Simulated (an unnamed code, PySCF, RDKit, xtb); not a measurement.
# Isomers of C3H8BOP, a sample narrowed down

A sample of isomers of C3H8BOP is drawn. Aim: find which of them has the lowest free energy at 298.15 K, then its properties. The sample is small against all isomers, and the most stable one of this formula need not be in it.

Plan: many cheap relaxations first (GFN2-xTB), then density-functional screening, relaxation at PBE-D3(BJ)/def2-SVP, vibrations (at GFN2-xTB) and a final energy. The numbers are computed, not measured.

1 further run of the same task is left out (set aside as unsound or not needed).

### 1 Candidates

Isomers were taken from a list of plausible structures; this is a sample, not all of them. That gives 7 candidates.

```csv
label,SMILES,spin
c084,OB(P)C1CC1,singlet
c178,C#C[B@@H-]([P@H3+])OC,singlet
c192,C=CB(P)OC,singlet
c254,C=COCBP,singlet
c531,CC#C[B@@H-](O)[P@@H3+],singlet
c614,CB(P)CC=O,singlet
c733,C=CCOBP,singlet
```

Candidates are built by distance geometry, with a force field where one applies, in up to four conformers (letters a to d).

### 2 Search with GFN2-xTB

All 22 starts are relaxed the same way. One of them, c614d (taken from a list of plausible isomers, embedded by distance geometry and UFF), in full:

Input file start.xyz:

```xyz
14
c614d
C     -0.663277    -1.209171    -0.701642
C      0.801763     0.712964    -2.011047
C      0.139537     1.952301    -1.462855
B      0.722557    -0.500491    -0.974101
O     -1.084994     2.044110    -1.404285
P      2.343303    -1.158942    -0.175788
H     -1.356981    -0.458619    -0.190866
H     -1.071068    -1.529890    -1.655811
H     -0.551789    -2.077173     0.029140
H      2.049545    -2.558629    -0.436135
H      1.741344    -1.230869     1.187191
H      0.368441     0.475680    -2.959235
H      1.879239     0.980218    -2.172639
H      0.747876     2.804804    -1.087421
```

Launch:

```
xtb start.xyz --gfn 2 --opt
```

The program printed, cut to the lines that bear on the results:

```text
* xtb version 6.7.1
[...]
          :  # basis functions                  38          :
[...]
          :  # electrons                        34          :
[...]
          :  Hamiltonian                  GFN2-xTB          :
[...]
          :  net charge                          0          :
          :  unpaired electrons                  0          :
[...]
   *** convergence criteria satisfied after 12 iterations ***
[...]
   *** GEOMETRY OPTIMIZATION CONVERGED AFTER 37 ITERATIONS ***
[...]
   *** convergence criteria satisfied after 3 iterations ***
[...]
         ::                     SUMMARY                     ::
         :::::::::::::::::::::::::::::::::::::::::::::::::::::
         :: total energy             -18.271286786487 Eh    ::
         :: gradient norm              0.000695928671 Eh/a0 ::
         :: HOMO-LUMO gap              2.929381100129 eV    ::
         ::.................................................::
         :: SCC energy               -18.478775414230 Eh    ::
         :: -> isotropic ES            0.045149966900 Eh    ::
         :: -> anisotropic ES          0.002350760932 Eh    ::
         :: -> anisotropic XC          0.006074166439 Eh    ::
         :: -> dispersion             -0.008665303897 Eh    ::
         :: repulsion energy           0.207488627743 Eh    ::
         :: add. restraining           0.000000000000 Eh    ::
         :: total charge              -0.000000000000 e     ::
         :::::::::::::::::::::::::::::::::::::::::::::::::::::
[...]
        17        2.0000           -0.3875396             -10.5455 (HOMO)
        18                         -0.2798868              -7.6161 (LUMO)
[...]
          | TOTAL ENERGY              -18.271286786487 Eh   |
          | GRADIENT NORM               0.000695928671 Eh/α |
          | HOMO-LUMO GAP               2.929381100129 eV   |
           -------------------------------------------------
[...]
```

### 3 What the search left

22 of the 22 relaxations converged; 2 ended on a minimum already found. 20 distinct structures remain:

```csv
label,start,SMILES after,spin,energy (kcal/mol),note
c084b,drawn,OB(P)C1CC1,singlet,0.0,
c084a,drawn,OB(P)C1CC1,singlet,0.2,
c733b,drawn,C=CCOBP,singlet,5.2,
c733a,drawn,C=CCOBP,singlet,5.8,
c733c,drawn,C=CCOBP,singlet,6.2,
c733d,drawn,C=CCOBP,singlet,6.2,
c192c,drawn,C=CB(P)OC,singlet,12.0,
c192d,drawn,C=CB(P)OC,singlet,12.1,
c192a,drawn,C=CB(P)OC,singlet,12.5,
c531a,drawn,CC#CBO.P,singlet,20.1,fell apart
c614d,drawn,CB(P)CC=O,singlet,31.2,
c614c,drawn,CB(P)CC=O,singlet,31.2,
c614a,drawn,CB(P)CC=O,singlet,31.2,
c614b,drawn,CB(P)CC=O,singlet,31.7,
c178c,drawn,C#CBOC.P,singlet,31.8,fell apart
c178a,drawn,C#CBOC.P,singlet,32.2,fell apart
c254d,drawn,C=COCBP,singlet,38.2,
c254a,drawn,C=COCBP,singlet,40.2,
c254b,drawn,C=COCBP,singlet,42.8,
c178b,drawn,C#C[B@@H-]([P@H3+])OC,singlet,43.7,
```

### 4 Screening with a density functional

A choice of the minima (the low ones first, few conformers of a pattern, up to a cap) and the lowest that fell apart get a single point at r2SCAN-D4/def2-SVP on the tight-binding geometry, and one at HF/STO-3G for comparison. The lowest singlets are also tried as triplets at the same geometry (label ending in t). Within 30 kcal/mol but not screened, among others: c733c, c733d, c192a. The first, c084b:

Input file input.yaml:

```yaml
crystal:
  periodic: [false, false, false]
  atoms:
    - {symbol: C, position_ang: [-0.568800, -0.476546, -1.289251]}
    - {symbol: C, position_ang: [-0.332592, 0.763570, -0.453490]}
    - {symbol: C, position_ang: [0.388741, 0.604576, -1.740369]}
    - {symbol: B, position_ang: [-0.079945, -1.869595, -0.780940]}
    - {symbol: O, position_ang: [-0.808028, -2.935094, -1.127142]}
    - {symbol: P, position_ang: [1.415641, -2.033336, 0.439305]}
    - {symbol: H, position_ang: [-0.556720, -3.797516, -0.792570]}
    - {symbol: H, position_ang: [2.286046, -1.187670, -0.216259]}
    - {symbol: H, position_ang: [1.958055, -3.168281, -0.144586]}
    - {symbol: H, position_ang: [-1.508481, -0.492624, -1.830872]}
    - {symbol: H, position_ang: [0.228842, 0.641033, 0.462732]}
    - {symbol: H, position_ang: [-1.128787, 1.488674, -0.385657]}
    - {symbol: H, position_ang: [0.091968, 1.213938, -2.580439]}
    - {symbol: H, position_ang: [1.447365, 0.390930, -1.713549]}
basis:
  gaussian: {orbitals: def2-SVP}
hamiltonian: {xc: {name: r2SCAN}, dispersion: d4}
scf: {lower_state_search: "off"}
```

Launch:

```
dft run input.yaml --threads 2 --pin off --max-ram 4350MiB --events-out events.jsonl --progress --plain --runs-dir runs
```

The program printed, cut to the lines that bear on the results:

```text
Warning: RAYON_NUM_THREADS=2 ignored (pool sized by the plan → 2); use --threads N
Functional definition: r2SCAN
  name "r2SCAN"
[...]
1442 factors; their error is unknown
[...]
mean field -15242.78796629 eV, -560.1621258285 hartree, gradient 7.1e-6 eV, S^2 0.000000; 0 other end points of the search recorded, 0 dependent functions left out
reference -15242.78797695 eV, -560.1621262201 hartree; 27, 27 occupied and 101, 101 virtual orbitals, 1442 factors
Total energy: -15242.87105739 eV, -560.1651793701 hartree
Checks for a lower state left out: stability, starts, cluster_reference, orbital_swaps, neighbouring_geometries, increment
```

Run time: 3.3 s. Hardware: 2 threads of Intel Xeon at 2.70GHz, shared host; peak memory 0.17 GiB.

Relative energies in kcal/mol, each column from its lowest structure that stays in one piece:

```csv
label,SMILES,spin,GFN2-xTB,HF/STO-3G,r2SCAN-D4/def2-SVP
c084b,OB(P)C1CC1,singlet,0.0,2.0,0.0
c084a,OB(P)C1CC1,singlet,0.2,0.0,0.6
c192c,C=CB(P)OC,singlet,12.0,8.3,10.6
c192d,C=CB(P)OC,singlet,12.1,8.0,11.7
c733a,C=CCOBP,singlet,5.8,14.8,19.9
c733b,C=CCOBP,singlet,5.2,16.2,20.9
c531a,CC#CBO.P,singlet,20.1,51.5,40.2
c192ct,C=CB(P)OC,triplet,–,–,95.6
c084bt,OB(P)C1CC1,triplet,–,–,116.6
```

Measured from c084b, GFN2-xTB misplaces c733b by 16 kcal/mol against r2SCAN-D4/def2-SVP, so minima dropped on its energies alone could hide the lowest isomer.

### 5 Third filter: density-functional geometries

3 candidates are relaxed at PBE-D3(BJ)/def2-SVP (chosen among the lowest in one piece, one conformer a pattern). The first, c084b:

input.yaml: that of step 4 with these lines changed.

```diff
@@ -18,4 +18,10 @@
 basis:
-  gaussian: {orbitals: def2-SVP}
-hamiltonian: {xc: {name: r2SCAN}, dispersion: d4}
-scf: {lower_state_search: "off"}
+  gaussian:
+    orbitals: def2-SVP
+hamiltonian:
+  xc: {name: PBE}
+  dispersion: d3bj
+scf:
+  lower_state_search: off
+relax:
+  f_tol: 0.006
```

Launch:

```
dft run input.yaml --threads 2 --pin off --max-ram 4350MiB --events-out events.jsonl --progress --plain --runs-dir runs
```

The program printed, cut to the lines that bear on the results:

```text
Warning: RAYON_NUM_THREADS=2 ignored (pool sized by the plan → 2); use --threads N
[...]
Functional definition: PBE
  name "PBE"
[...]
1442 factors; their error is unknown
[...]
mean field -15234.81330987 eV, -559.8690626102 hartree, gradient 4.4e-6 eV, S^2 0.000000; 0 other end points of the search recorded, 0 dependent functions left out
[...]
reference -15234.81334606 eV, -559.8690639402 hartree; 27, 27 occupied and 101, 101 virtual orbitals, 1442 factors
[...]
Atom 10 at     0.261928     0.682330     0.484293 Å, force    -0.000506    -0.000111    -0.000416 eV/Å
Atom 11 at    -1.120909     1.541142    -0.388585 Å, force     0.000271    -0.000496    -0.000094 eV/Å
Atom 12 at     0.068781     1.202296    -2.614881 Å, force     0.000411    -0.000053     0.000095 eV/Å
Atom 13 at     1.459224     0.352157    -1.743095 Å, force    -0.000311     0.000147    -0.000106 eV/Å
Dipole moment:     0.050177    -0.100339    -0.132926 e Å
Checks for a lower state left out: stability, starts, cluster_reference, orbital_swaps, neighbouring_geometries, increment
```

Run time: 39 s. Hardware: 2 threads of Intel Xeon at 2.70GHz, shared host; peak memory 0.17 GiB.

Energy change by step (eV): 0.0000, -0.1326, -0.1560, -0.1578, -0.1595, -0.1599, -0.1600, -0.1600, -0.1600, -0.1600, -0.1600, -0.1600.

After the run. Bond lengths: C1–C2 1.530 Å, C1–C3 1.533 Å, C2–C3 1.492 Å, C1–B4 1.557 Å, B4–O5 1.371 Å, B4–P6 1.959 Å, O5–H7 0.974 Å, P6–H8 1.437 Å, P6–H9 1.440 Å, C1–H10 1.104 Å, C2–H11 1.103 Å, C2–H12 1.101 Å, C3–H13 1.101 Å, C3–H14 1.102 Å. Some angles: C1–C2–C3 61.0°, C2–C1–C3 58.3°, C2–C1–B4 121.2°, C3–C1–B4 121.2°, C1–C3–C2 60.7°, C1–B4–O5 117.0°, C1–B4–P6 121.8°, O5–B4–P6 120.9°, C1–C2–H11 117.7°, C1–C2–H12 117.2°.

### 6 Ranking at PBE-D3(BJ)/def2-SVP

```csv
label,spin,r2SCAN-D4/def2-SVP (kcal/mol),"PBE-D3(BJ)/def2-SVP, relaxed (kcal/mol)",time
c084b,singlet,0.0,0.0,39 s
c192c,singlet,10.6,9.4,60 s
c733a,singlet,19.9,18.4,30 s
```

c084b: Bond lengths: C1–C2 1.530 Å, C1–C3 1.533 Å, C2–C3 1.492 Å, C1–B4 1.557 Å, B4–O5 1.371 Å, B4–P6 1.959 Å, O5–H7 0.974 Å, P6–H8 1.437 Å, P6–H9 1.440 Å, C1–H10 1.104 Å, C2–H11 1.103 Å, C2–H12 1.101 Å, C3–H13 1.101 Å, C3–H14 1.102 Å. Some angles: C1–C2–C3 61.0°, C2–C1–C3 58.3°, C2–C1–B4 121.2°, C3–C1–B4 121.2°, C1–C3–C2 60.7°, C1–B4–O5 117.0°, C1–B4–P6 121.8°, O5–B4–P6 120.9°, C1–C2–H11 117.7°, C1–C2–H12 117.2°.

c192c: Bond lengths: C1–C2 1.351 Å, C2–B4 1.563 Å, C3–O5 1.417 Å, B4–O5 1.368 Å, B4–P6 1.954 Å, C1–H7 1.104 Å, C1–H8 1.103 Å, C2–H9 1.107 Å, P6–H10 1.439 Å, P6–H11 1.435 Å, C3–H12 1.108 Å, C3–H13 1.112 Å, C3–H14 1.113 Å. Some angles: C1–C2–B4 126.3°, C2–B4–O5 115.3°, C2–B4–P6 124.2°, O5–B4–P6 120.2°, C3–O5–B4 123.8°, C1–C2–H9 117.6°, B4–C2–H9 116.1°, C2–C1–H7 121.7°, C2–C1–H8 122.4°, O5–C3–H12 108.4°.

c733a: Bond lengths: C1–C2 1.342 Å, C2–C3 1.501 Å, C3–O5 1.424 Å, B4–O5 1.356 Å, B4–P6 1.924 Å, C1–H7 1.101 Å, C1–H8 1.100 Å, C2–H9 1.105 Å, C3–H10 1.116 Å, C3–H11 1.114 Å, B4–H12 1.224 Å, P6–H13 1.436 Å, P6–H14 1.436 Å. Some angles: C1–C2–C3 125.5°, C2–C3–O5 112.6°, C3–O5–B4 122.1°, O5–B4–P6 119.1°, C1–C2–H9 120.3°, C3–C2–H9 114.3°, C2–C1–H7 121.3°, C2–C1–H8 121.1°, C2–C3–H10 109.9°, C2–C3–H11 109.6°.

### 7 Are they minima? Harmonic frequencies

The lowest few in one piece go on as finalists. In this search the thermal terms come from GFN2-xTB at its own nearest minimum. The first, c084b:

Input file start.xyz:

```xyz
14
c084b
C     -0.598011    -0.473287    -1.261403
C     -0.316508     0.791455    -0.448184
C      0.384802     0.596713    -1.751118
B     -0.098321    -1.868527    -0.782495
O     -0.828616    -2.959453    -1.176200
P      1.391894    -2.054618     0.475986
H     -0.472791    -3.805408    -0.851282
H      2.294406    -1.146675    -0.177219
H      1.971199    -3.229889    -0.122303
H     -1.563773    -0.486179    -1.796601
H      0.261928     0.682330     0.484293
H     -1.120909     1.541142    -0.388585
H      0.068781     1.202296    -2.614881
H      1.459224     0.352157    -1.743095
```

Launch:

```
xtb start.xyz --gfn 2 --ohess tight
```

The program printed, cut to the lines that bear on the results:

```text
[...]
         ::                     SUMMARY                     ::
         :::::::::::::::::::::::::::::::::::::::::::::::::::::
         :: total energy             -18.320939808182 Eh    ::
         :: gradient norm              0.000065977080 Eh/a0 ::
         :: HOMO-LUMO gap              4.241407239142 eV    ::
         ::.................................................::
         :: SCC energy               -18.531763080477 Eh    ::
         :: -> isotropic ES            0.047223927677 Eh    ::
         :: -> anisotropic ES          0.002893407688 Eh    ::
         :: -> anisotropic XC          0.006542861912 Eh    ::
         :: -> dispersion             -0.008571174083 Eh    ::
         :: repulsion energy           0.210823272295 Eh    ::
         :: add. restraining           0.000000000000 Eh    ::
         :: total charge              -0.000000000000 e     ::
         :::::::::::::::::::::::::::::::::::::::::::::::::::::
[...]
          | TOTAL ENERGY              -18.320939808192 Eh   |
          | TOTAL ENTHALPY            -18.205688365396 Eh   |
          | TOTAL FREE ENERGY         -18.246289299062 Eh   |
          | GRADIENT NORM               0.000066006026 Eh/α |
[...]
```

### 8 Zero-point energy and free-energy terms

As xtb prints them, at 298.15 K, with its own treatment of low modes:

```csv
label,SMILES,spin,lowest mode (cm⁻¹),zero-point (kcal/mol),G − E (kcal/mol)
c084b,OB(P)C1CC1,singlet,73,66.9,46.8
c192c,C=CB(P)OC,singlet,70,65.4,44.5
c733a,C=CCOBP,singlet,38,64.8,43.9
```

### 9 Last filter: a higher level

Single points at CCSD(T)/def2-SVP + MP2/def2-TZVPP - MP2/def2-SVP on the refined geometries decide the order.

c084b, CCSD(T)/def2-SVP:

Input file input.yaml:

```yaml
crystal:
  periodic: [false, false, false]
  atoms:
    - symbol: C
      position_ang: [-0.598011, -0.473287, -1.261403]
    - symbol: C
      position_ang: [-0.316508, 0.791455, -0.448184]
    - symbol: C
      position_ang: [0.384802, 0.596713, -1.751118]
    - symbol: B
      position_ang: [-0.098321, -1.868527, -0.782495]
    - symbol: O
      position_ang: [-0.828616, -2.959453, -1.176200]
    - symbol: P
      position_ang: [1.391894, -2.054618, 0.475986]
    - symbol: H
      position_ang: [-0.472791, -3.805408, -0.851282]
    - symbol: H
      position_ang: [2.294406, -1.146675, -0.177219]
    - symbol: H
      position_ang: [1.971199, -3.229889, -0.122303]
    - symbol: H
      position_ang: [-1.563773, -0.486179, -1.796601]
    - symbol: H
      position_ang: [0.261928, 0.682330, 0.484293]
    - symbol: H
      position_ang: [-1.120909, 1.541142, -0.388585]
    - symbol: H
      position_ang: [0.068781, 1.202296, -2.614881]
    - symbol: H
      position_ang: [1.459224, 0.352157, -1.743095]
basis:
  gaussian:
    orbitals: def2-SVP
correlation:
  method: ccsd_t
  frozen_orbitals: {C: 1, O: 1, B: 1, H: 0, P: 5}
```

Launch:

```
dft run input.yaml --threads 2 --pin off --max-ram 4350MiB --events-out events.jsonl --progress --plain --runs-dir runs
```

The program printed, cut to the lines that bear on the results:

```text
Warning: RAYON_NUM_THREADS=2 ignored (pool sized by the plan → 2); use --threads N
Functional definition: HF
  name "HF"
[...]
1286 factors; integrals over basis functions are off by at most 1.1e-3 eV
[...]
mean field -15192.22109060 eV, -558.3038274223 hartree, gradient 6.9e-7 eV, S^2 0.000000; 0 other end points of the search recorded, 0 dependent functions left out
10 core orbitals not correlated: weight in the atoms' cores, before any rotation towards them, 1.000 or more for the frozen orbitals, at most 0.000 for the correlated occupied ones
reference -15192.22109060 eV, -558.3038274223 hartree; 17, 17 occupied and 101, 101 virtual orbitals, 1286 factors
second order -21.99434287 eV of doubles, -0.00000000 eV of singles
cycle   1  -22.97350579 eV  change   -9.8e-1 eV  update   1.1e-1
[...]
cycle   9  -23.71109866 eV  change   -2.5e-5 eV  update   2.4e-5
perturbative correction -0.76670798 eV, -0.0281759986 hartree
Total energy: -15216.69889725 eV, -559.2033702248 hartree
```

Wall time 31 s (2 threads of Intel Xeon at 2.70GHz, shared host); peak memory 0.83 GiB.

### 10 c084b at MP2/def2-TZVPP

Input file input.yaml:

```yaml
crystal:
  periodic: [false, false, false]
  atoms:
    - {symbol: C, position_ang: [-0.598011, -0.473287, -1.261403]}
    - {symbol: C, position_ang: [-0.316508, 0.791455, -0.448184]}
    - {symbol: C, position_ang: [0.384802, 0.596713, -1.751118]}
    - {symbol: B, position_ang: [-0.098321, -1.868527, -0.782495]}
    - {symbol: O, position_ang: [-0.828616, -2.959453, -1.176200]}
    - {symbol: P, position_ang: [1.391894, -2.054618, 0.475986]}
    - {symbol: H, position_ang: [-0.472791, -3.805408, -0.851282]}
    - {symbol: H, position_ang: [2.294406, -1.146675, -0.177219]}
    - {symbol: H, position_ang: [1.971199, -3.229889, -0.122303]}
    - {symbol: H, position_ang: [-1.563773, -0.486179, -1.796601]}
    - {symbol: H, position_ang: [0.261928, 0.682330, 0.484293]}
    - {symbol: H, position_ang: [-1.120909, 1.541142, -0.388585]}
    - {symbol: H, position_ang: [0.068781, 1.202296, -2.614881]}
    - {symbol: H, position_ang: [1.459224, 0.352157, -1.743095]}
basis:
  gaussian:
    orbitals: def2-TZVPP
correlation:
  method: mp2
  frozen_orbitals: {C: 1, O: 1, B: 1, H: 0, P: 5}
```

Launch:

```
dft run input.yaml --threads 2 --pin off --max-ram 4350MiB --events-out events.jsonl --progress --plain --runs-dir runs
```

The program printed, cut to the lines that bear on the results:

```text
Warning: RAYON_NUM_THREADS=2 ignored (pool sized by the plan → 2); use --threads N
[... 2 set-up lines as earlier in the session ...]
[...]
1831 factors; integrals over basis functions are off by at most 1.1e-3 eV
[...]
mean field -15202.06756459 eV, -558.6656786671 hartree, gradient 1.5e-6 eV, S^2 0.000000; 0 other end points of the search recorded, 0 dependent functions left out
10 core orbitals not correlated: weight in the atoms' cores, before any rotation towards them, 1.000 or more for the frozen orbitals, at most 0.000 for the correlated occupied ones
reference -15202.06756459 eV, -558.6656786671 hartree; 17, 17 occupied and 282, 282 virtual orbitals, 1831 factors
second order -27.25786843 eV of doubles, -0.00000000 eV of singles
Total energy: -15229.32543302 eV, -559.6673868560 hartree
```

Run time: 19 s. Hardware: 2 threads of Intel Xeon at 2.70GHz, shared host; peak memory 0.96 GiB.

### 11 c192c at CCSD(T)/def2-SVP

Input file input.yaml:

```yaml
crystal:
  periodic: [false, false, false]
  atoms:
    - {symbol: C, position_ang: [2.138904, -2.537509, 0.532990]}
    - {symbol: C, position_ang: [0.821212, -2.504012, 0.237075]}
    - {symbol: C, position_ang: [-2.550957, -0.709649, 0.541160]}
    - {symbol: B, position_ang: [-0.193007, -1.390485, 0.654003]}
    - {symbol: O, position_ang: [-1.490091, -1.612548, 0.281509]}
    - {symbol: P, position_ang: [0.315803, 0.307094, 1.476186]}
    - {symbol: H, position_ang: [2.619311, -1.743978, 1.131697]}
    - {symbol: H, position_ang: [2.800403, -3.354302, 0.197346]}
    - {symbol: H, position_ang: [0.407963, -3.340177, -0.359954]}
    - {symbol: H, position_ang: [-0.603557, 0.238866, 2.580710]}
    - {symbol: H, position_ang: [1.437448, -0.179604, 2.227285]}
    - {symbol: H, position_ang: [-3.401624, -0.972173, -0.118055]}
    - {symbol: H, position_ang: [-2.887637, -0.786123, 1.597787]}
    - {symbol: H, position_ang: [-2.254667, 0.344335, 0.342095]}
basis:
  gaussian: {orbitals: def2-SVP}
correlation: {method: ccsd_t, frozen_orbitals: {C: 1, O: 1, B: 1, H: 0, P: 5}}
```

Launch:

```
dft run input.yaml --threads 2 --pin off --max-ram 4350MiB --events-out events.jsonl --progress --plain --runs-dir runs
```

The program printed, cut to the lines that bear on the results:

```text
Warning: RAYON_NUM_THREADS=2 ignored (pool sized by the plan → 2); use --threads N
[... 2 set-up lines as earlier in the session ...]
[...]
1289 factors; integrals over basis functions are off by at most 1.2e-3 eV
[...]
mean field -15192.04386656 eV, -558.2973145589 hartree, gradient 1.8e-6 eV, S^2 0.000000; 0 other end points of the search recorded, 0 dependent functions left out; unrestricted orbitals would lower it
10 core orbitals not correlated: weight in the atoms' cores, before any rotation towards them, 1.000 or more for the frozen orbitals, at most 0.000 for the correlated occupied ones
reference -15192.04386656 eV, -558.2973145589 hartree; 17, 17 occupied and 101, 101 virtual orbitals, 1289 factors
second order -21.65597612 eV of doubles, -0.00000000 eV of singles
cycle   1  -22.71805039 eV  change    -1.1e0 eV  update   1.2e-1
[...]
cycle  10  -23.54938509 eV  change    1.1e-5 eV  update   1.8e-5
perturbative correction -0.78890175 eV, -0.0289916047 hartree
Total energy: -15216.38215340 eV, -559.1917301033 hartree
```

It took 35 s on 2 threads of Intel Xeon at 2.70GHz, shared host; peak memory 0.83 GiB.

For c192c, c733a the log finds that unrestricted Hartree-Fock orbitals lie lower, a sign to watch the closed-shell reference there.

[end of part 1 of 2]
